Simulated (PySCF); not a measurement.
# C₄H₁₂N₂Si: a tour of settings, part 2 of 2

PySCF 2.14.0. Atoms count from 0. The steps go on from the part before.

## Step 6: J couplings: B97-D/pcseg-1

Job settings and geometry (Å):

```
{"job": {"kind": "j", "xc": "B97-D", "basis": "pcseg-1", "scf": {"guess": "sap", "aux": "def2-qzvpp-jkfit"}}, "charge": 0, "multiplicity": 1}
C     -2.191535     1.156322    -0.742541
C     -1.121588     0.353908    -0.005964
C     -1.757141    -0.791936     0.789057
C     -0.126512    -0.210581    -0.989847
N      1.114677    -0.415911    -0.847619
N      1.779238    -0.140287     0.287369
Si     3.498500    -0.353423     0.349648
H     -2.740705     0.514534    -1.428530
H     -2.897619     1.587524    -0.035390
H     -1.738388     1.963350    -1.314232
H     -0.607391     1.025323     0.694718
H     -2.454455    -0.403164     1.528659
H     -2.299015    -1.454911     0.117796
H     -0.995202    -1.374999     1.302655
H     -0.517733    -0.506309    -1.954194
H      1.247471     0.259539     1.056448
H      3.820656    -1.759051     0.109644
H      4.157177     0.497919    -0.641645
H      3.819761     0.061404     1.716505
```

Method: B97-D/pcseg-1 indirect spin-spin coupling, non-relativistic, gas phase.

Log:

```text
final grid: 143208 points
cycle   1  E = -391.6767606238  dE =  1.562e+02  |g| = 1.105e+01  |ddm| = 1.688e+02
cycle   2  E = -282.4668711873  dE =  1.092e+02  |g| = 1.858e+01  |ddm| = 1.726e+02
cycle   3  E = -431.5335279660  dE = -1.491e+02  |g| = 1.082e+01  |ddm| = 3.348e+01
cycle   4  E = -542.7659552724  dE = -1.112e+02  |g| = 6.198e+00  |ddm| = 2.034e+01
cycle   5  E = -546.7430965176  dE = -3.977e+00  |g| = 5.041e+00  |ddm| = 1.991e+01
cycle   6  E = -556.7167773593  dE = -9.974e+00  |g| = 2.460e+00  |ddm| = 1.714e+01
cycle   7  E = -557.6835410924  dE = -9.668e-01  |g| = 1.601e+00  |ddm| = 4.587e+00
cycle   8  E = -558.2127946872  dE = -5.293e-01  |g| = 7.332e-01  |ddm| = 2.350e+00
cycle   9  E = -558.3169195421  dE = -1.041e-01  |g| = 3.012e-01  |ddm| = 7.807e-01
cycle  10  E = -558.3289495629  dE = -1.203e-02  |g| = 2.141e-01  |ddm| = 6.500e-01
cycle  11  E = -558.3407116041  dE = -1.176e-02  |g| = 2.375e-02  |ddm| = 2.619e-01
cycle  12  E = -558.3408545236  dE = -1.429e-04  |g| = 8.028e-03  |ddm| = 4.134e-02
cycle  13  E = -558.3408716877  dE = -1.716e-05  |g| = 1.303e-03  |ddm| = 1.251e-02
cycle  14  E = -558.3408722032  dE = -5.155e-07  |g| = 3.270e-04  |ddm| = 2.307e-03
cycle  15  E = -558.3408722304  dE = -2.720e-08  |g| = 1.240e-04  |ddm| = 5.416e-04
cycle  16  E = -558.3408722337  dE = -3.315e-09  |g| = 4.587e-05  |ddm| = 1.522e-04
cycle  17  E = -558.3408722343  dE = -5.982e-10  |g| = 1.212e-05  |ddm| = 7.420e-05
converged SCF energy = -558.3408722343

Indirect spin-spin couplings (Hz)
  i      j    bonds     total        FC       PSO       DSO        SD
  0 C    1 C    1     45.977    46.114    -0.354     0.217         -
  0 C    2 C    2     -0.514    -0.357    -0.161     0.004         -
  0 C    3 C    2      0.184     0.259    -0.119     0.044         -
  0 C    4 N    3     -1.282    -1.275    -0.075     0.024     0.043
  0 C    7 H    1    129.150   127.670     0.771     0.709         -
  0 C    8 H    1    129.023   127.515     0.829     0.679         -
  0 C    9 H    1    128.699   127.220     0.798     0.681         -
  0 C   10 H    2     -2.668    -2.679     0.100    -0.088         -
  0 C   11 H    3      1.714     1.692     0.020     0.001         -
  0 C   12 H    3      2.682     2.654     0.010     0.017         -
  0 C   13 H    3      8.884     9.042     0.279    -0.438         -
  0 C   14 H    3      3.225     3.124    -0.021     0.122         -
  0 C   15 H    5     -0.252    -0.268     0.065    -0.049         -
  0 C   16 H    6      0.160     0.226     0.095    -0.161         -
  1 C    2 C    1     42.736    42.764    -0.251     0.222         -
  1 C    3 C    1     49.676    50.832    -1.445     0.290         -
  1 C    4 N    2      2.677     2.363     0.377     0.008    -0.071
  1 C    5 N    3     -4.495    -4.616     0.136    -0.017     0.002
  1 C    6 Si   4      0.486     0.448     0.019     0.030    -0.011
  1 C    7 H    2     -2.878    -2.971     0.161    -0.068         -
  1 C    8 H    2     -1.817    -1.876     0.140    -0.081         -
  1 C    9 H    2     -2.256    -2.325     0.145    -0.076         -
  1 C   10 H    1    130.408   128.579     0.650     1.179         -
  1 C   11 H    2     -2.046    -2.125     0.151    -0.072         -
  1 C   12 H    2     -2.687    -2.797     0.161    -0.051         -
  1 C   13 H    2     -2.068    -2.150     0.131    -0.049         -
  1 C   14 H    2      8.293     8.425    -0.021    -0.111         -
  1 C   15 H    4      1.113     0.815    -0.218     0.516         -
  1 C   17 H    5     -0.193    -0.116     0.057    -0.134         -
  2 C    3 C    2     -3.364    -3.267    -0.145     0.048         -
  2 C    4 N    3     -1.907    -1.818    -0.048     0.010    -0.050
  2 C    7 H    3      2.580     2.547     0.014     0.019         -
  2 C    8 H    3      1.986     1.956     0.023     0.007         -
  2 C    9 H    3      9.181     9.337     0.287    -0.444         -
  2 C   10 H    2     -2.762    -2.804     0.122    -0.079         -
  2 C   11 H    1    128.077   126.578     0.805     0.694         -
  2 C   12 H    1    129.895   128.448     0.728     0.719         -
  2 C   13 H    1    129.134   127.643     0.771     0.720         -
  2 C   14 H    3      0.689     0.704     0.115    -0.130         -
  2 C   16 H    6      0.268     0.303     0.042    -0.078         -
  2 C   17 H    6      0.182     0.264     0.092    -0.175         -
  3 C    4 N    1    -15.825   -20.475     6.463    -0.096    -1.717
  3 C    5 N    2      2.720     2.808     0.773     0.019    -0.880
  3 C    6 Si   3     -7.720    -7.225    -0.364     0.066    -0.197
  3 C    7 H    3      2.681     2.693    -0.158     0.146         -
  3 C    8 H    3      9.488     9.614     0.229    -0.355         -
  3 C    9 H    3      1.846     1.786    -0.114     0.175         -
  3 C   10 H    2     -3.928    -3.908    -0.076     0.056         -
  3 C   11 H    3      6.728     6.841     0.248    -0.360         -
  3 C   12 H    3      1.935     1.854    -0.084     0.166         -
  3 C   13 H    3      1.518     1.434    -0.080     0.164         -
  3 C   14 H    1    168.615   167.615    -0.131     1.131         -
  3 C   15 H    3      5.026     5.681    -0.708     0.053         -
  3 C   16 H    4      0.598     0.693     0.138    -0.233         -
  3 C   17 H    4      0.692     0.779     0.129    -0.216         -
  3 C   18 H    4      0.632     0.766     0.166    -0.301         -
  4 N    5 N    1    -10.846    -9.246    -1.446     0.050    -0.204
  4 N    6 Si   2      8.901     8.955    -0.096    -0.005     0.048
  4 N    8 H    4     -0.208    -0.256    -0.096     0.133     0.011
  4 N   10 H    3     -1.152    -1.470     0.241    -0.001     0.079
  4 N   11 H    4     -0.567    -0.611    -0.104     0.129     0.019
  4 N   14 H    2    -12.138   -13.331     1.113     0.104    -0.024
  4 N   15 H    2     -0.206    -0.609     0.234     0.189    -0.019
  4 N   16 H    3     -0.233    -0.294     0.067    -0.004    -0.002
  4 N   17 H    3     -0.397    -0.454     0.053    -0.002     0.007
  4 N   18 H    3     -4.784    -5.000     0.061     0.178    -0.023
  5 N    6 Si   1     41.026    42.197    -1.638     0.043     0.424
  5 N   10 H    4     -0.154    -0.108     0.061    -0.157     0.050
  5 N   14 H    3     -8.242    -8.541     0.144     0.227    -0.073
  5 N   15 H    1    -67.450   -64.542    -2.082    -0.512    -0.314
  5 N   16 H    2     -1.247    -1.313     0.002     0.081    -0.016
  5 N   17 H    2     -0.775    -0.835    -0.011     0.090    -0.019
  5 N   18 H    2     -3.437    -3.489     0.006     0.027     0.020
  6 Si  14 H    4      0.366     0.314    -0.160     0.223    -0.012
  6 Si  15 H    2    -12.859   -13.902     0.701     0.353    -0.011
  6 Si  16 H    1   -243.346  -243.284     1.083    -0.211    -0.935
  6 Si  17 H    1   -240.195  -240.122     1.065    -0.210    -0.929
  6 Si  18 H    1   -218.449  -218.479     1.070    -0.213    -0.828
  7 H    8 H    2     -8.823    -8.326     1.995    -2.492         -
  7 H    9 H    2     -8.821    -8.335     1.993    -2.480         -
  7 H   10 H    3      8.256     9.146     1.780    -2.671         -
  7 H   11 H    4     -0.266    -0.092     0.380    -0.555         -
  7 H   12 H    4      0.686     0.238    -0.921     1.370         -
  7 H   13 H    4     -0.490    -0.014     1.032    -1.507         -
  7 H   14 H    4      0.602     0.045    -0.977     1.534         -
  7 H   15 H    6     -0.354    -0.143     0.602    -0.812         -
  7 H   16 H    7     -0.232    -0.012     0.323    -0.543         -
  7 H   17 H    7     -0.191     0.003     0.316    -0.510         -
  7 H   18 H    7     -0.274    -0.006     0.393    -0.661         -
  8 H    9 H    2     -9.253    -8.721     2.036    -2.568         -
  8 H   10 H    3      2.142     2.127     0.155    -0.140         -
  8 H   11 H    4      0.589     0.204    -0.828     1.213         -
  8 H   12 H    4     -0.256    -0.086     0.382    -0.552         -
  8 H   13 H    4     -0.447     0.026     1.031    -1.504         -
  8 H   14 H    4     -0.445     0.000     1.091    -1.536         -
  8 H   16 H    7     -0.233     0.040     0.394    -0.668         -
  8 H   17 H    7     -0.182     0.020     0.331    -0.533         -
  8 H   18 H    7     -0.152     0.008     0.277    -0.437         -
  9 H   10 H    3      1.952     1.962     0.184    -0.194         -
  9 H   11 H    4     -0.463     0.018     1.056    -1.537         -
  9 H   12 H    4     -0.482    -0.005     1.068    -1.545         -
  9 H   13 H    4      1.967     2.481     1.256    -1.770         -
  9 H   14 H    4      0.288     0.133    -0.158     0.314         -
  9 H   16 H    7     -0.267     0.009     0.304    -0.580         -
  9 H   18 H    7     -0.190     0.000     0.211    -0.401         -
 10 H   11 H    3      2.270     2.244     0.158    -0.132         -
 10 H   12 H    3      8.998     9.875     1.771    -2.648         -
 10 H   13 H    3      1.877     1.857     0.182    -0.162         -
 10 H   14 H    3      4.175     5.042     1.635    -2.502         -
 10 H   15 H    5      0.492    -0.949    -2.869     4.310         -
 10 H   16 H    6     -0.381     0.011     0.328    -0.720         -
 11 H   12 H    2     -8.519    -8.019     1.970    -2.470         -
 11 H   13 H    2     -8.825    -8.327     1.971    -2.469         -
 11 H   14 H    4     -0.301     0.174     1.119    -1.594         -
 11 H   17 H    7     -0.233     0.088     0.412    -0.733         -
 12 H   13 H    2     -9.110    -8.663     1.902    -2.349         -
 12 H   14 H    4      0.492     0.240    -0.380     0.631         -
 12 H   17 H    7     -0.308     0.010     0.400    -0.718         -
 12 H   18 H    7     -0.253    -0.002     0.372    -0.622         -
 13 H   14 H    4     -0.380    -0.064     0.685    -1.001         -
 13 H   15 H    6      0.821     0.100    -1.334     2.055         -
 13 H   17 H    7     -0.392    -0.004     0.261    -0.649         -
 14 H   15 H    4     -0.708     0.197     1.187    -2.092         -
 14 H   16 H    5     -0.652    -0.378     0.388    -0.662         -
 14 H   17 H    5     -0.689    -0.417     0.388    -0.660         -
 14 H   18 H    5     -0.431     0.166     0.658    -1.254         -
 15 H   16 H    3      0.188     1.418     1.078    -2.309         -
 15 H   17 H    3     -0.741     0.410     0.993    -2.144         -
 15 H   18 H    3      0.747     0.480    -0.152     0.418         -
 16 H   17 H    2      7.292     8.952     0.510    -2.170         -
 16 H   18 H    2     -1.967    -0.171     0.519    -2.315         -
 17 H   18 H    2     -1.296     0.463     0.513    -2.272         -
```

Run time: 36 s. Hardware: 1 thread of Arm Neoverse V2, shared host; peak memory 0.62 GiB.

This basis has no tight s functions, so the Fermi-contact terms are rough.

A choice of the couplings up to four bonds, sorted by the number of bonds, with means over like pairs; isotopes 13C, 1H, 15N, 29Si:

| pair | bonds | J (Hz) | Fermi contact (Hz) | dihedral (°) |
| --- | --- | --- | --- | --- |
| Si6–H16 | 1 | -234.0 | -234.0 | – |
| C3–H14 | 1 | 168.6 | 167.6 | – |
| C1–H10 | 1 | 130.4 | 128.6 | – |
| C0–H7 | 1 | 129.0 | 127.5 | – |
| N5–H15 | 1 | -67.5 | -64.5 | – |
| C1–C3 | 1 | 49.7 | 50.8 | – |
| C0–C1 | 1 | 44.4 | 44.4 | – |
| N5–Si6 | 1 | 41.0 | 42.2 | – |
| C3–N4 | 1 | -15.8 | -20.5 | – |
| Si6–H15 | 2 | -12.9 | -13.9 | – |
| N4–H14 | 2 | -12.1 | -13.3 | – |
| N4–Si6 | 2 | 8.9 | 9.0 | – |
| H7–H8 | 2 | -8.9 | -8.4 | – |
| C1–H14 | 2 | 8.3 | 8.4 | – |
| C3–H10 | 2 | -3.9 | -3.9 | – |
| C3–N5 | 2 | 2.7 | 2.8 | – |
| C0–H10 | 2 | -2.7 | -2.7 | – |
| C1–N4 | 2 | 2.7 | 2.4 | – |
| N5–H14 | 3 | -8.2 | -8.5 | -179 |
| C3–Si6 | 3 | -7.7 | -7.2 | -176 |
| C3–H15 | 3 | 5.0 | 5.7 | -1 |
| C0–H11 | 3 | 4.5 | 4.5 | – |
| C1–N5 | 3 | -4.5 | -4.6 | 0 |
| H7–H10 | 3 | 4.2 | 4.5 | – |
| H10–H14 | 3 | 4.2 | 5.0 | -154 |
| C3–H7 | 3 | 4.0 | 4.0 | – |
| C0–H14 | 3 | 2.0 | 1.9 | – |
| C1–H15 | 4 | 1.1 | 0.8 | – |

The spin-dipole term was solved for some atoms only; pairs without it lack that part.

Quadrupole couplings from the field gradients of the same density:

| atom | isotope | eQq/h (MHz) | η |
| --- | --- | --- | --- |
| N4 | 14N | -5.358 | 0.24 |
| N5 | 14N | -4.910 | 0.67 |

Joined with the shifts from before (OLYP/cc-pVDZ, unscaled), the couplings predict the line list below for 600 MHz.

¹H NMR δ 6.13 (d, J = 4.2 Hz, 1H), 4.85 (br s, 1H), 4.78 (s, 3H), 2.69 (oct, J = 4.2 Hz, 1H), 0.94 (d, J = 4.2 Hz, 6H).

## Step 7: Side by side: NMR shifts

Shifts (ppm) of some atoms, chosen among heavy atoms and hydrogens apart, with basis size and wall time:

| run | C3 | C1 | H15 | H10 | N4 | N5 | Si6 | functions | time |
| --- | --- | --- | --- | --- | --- | --- | --- | --- | --- |
| OLYP/cc-pVDZ | 132.4 | 28.0 | 4.85 | 2.69 | 327.2 | 106.7 | -60.9 | 162 | 48 s |
| CAM-B3LYP/pcSseg-1 | 149.7 | 24.9 | 4.79 | 2.36 | 382.4 | 111.0 | -60.0 | 186 | 38 s |
| PBE0/pcSseg-1 in benzene | 148.3 | 25.1 | 5.13 | 2.54 | 366.8 | 111.6 | -57.7 | 186 | 23 s |

## Step 8: What came out

What follows sums up all 2 parts.

```
                                                              quantity                                            value
¹³C shifts against TMS (OLYP/cc-pVDZ, means over atoms taken as alike)                            132.4, 28.0, 22.7 ppm
 ¹H shifts against TMS (OLYP/cc-pVDZ, means over atoms taken as alike)                 6.13, 4.85, 4.78, 2.69, 0.94 ppm
                                 ¹⁵N shifts against NH3 (OLYP/cc-pVDZ)                                 327.2, 106.7 ppm
                                ²⁹Si shifts against TMS (OLYP/cc-pVDZ)                                        -60.9 ppm
                                 surface potential, least and greatest                               -1.38 V and 1.43 V
                         largest coupling of the table (B97-D/pcseg-1)                      ¹J(Si,H) Si6–H16, -234.0 Hz
                                              range of the shift of N4                               327.2 to 382.4 ppm
                                         property runs in this session  5, of which 1 failed and 0 gave unsound results
```

What this shows: Single values in the summary come from the first run of each kind that ended normally (OLYP/cc-pVDZ; B97-D/pcseg-1), which need not be the best level. At OLYP/cc-pVDZ: Shielding is most anisotropic at N4 (span 505 ppm, paramagnetic term -375 ppm). Of the pairs tabulated at B97-D/pcseg-1, Si6–H16 (mean over like pairs) couples most strongly (-234.0 Hz; Fermi contact -234.0 Hz). Couplings across rotatable bonds belong to this one conformer; where others are populated, the observed values are averages. Across the 3 runs the shift of N4 moves most, between 327.2 (OLYP/cc-pVDZ) and 382.4 ppm (CAM-B3LYP/pcSseg-1). Couplings from bases without tight functions are rough.
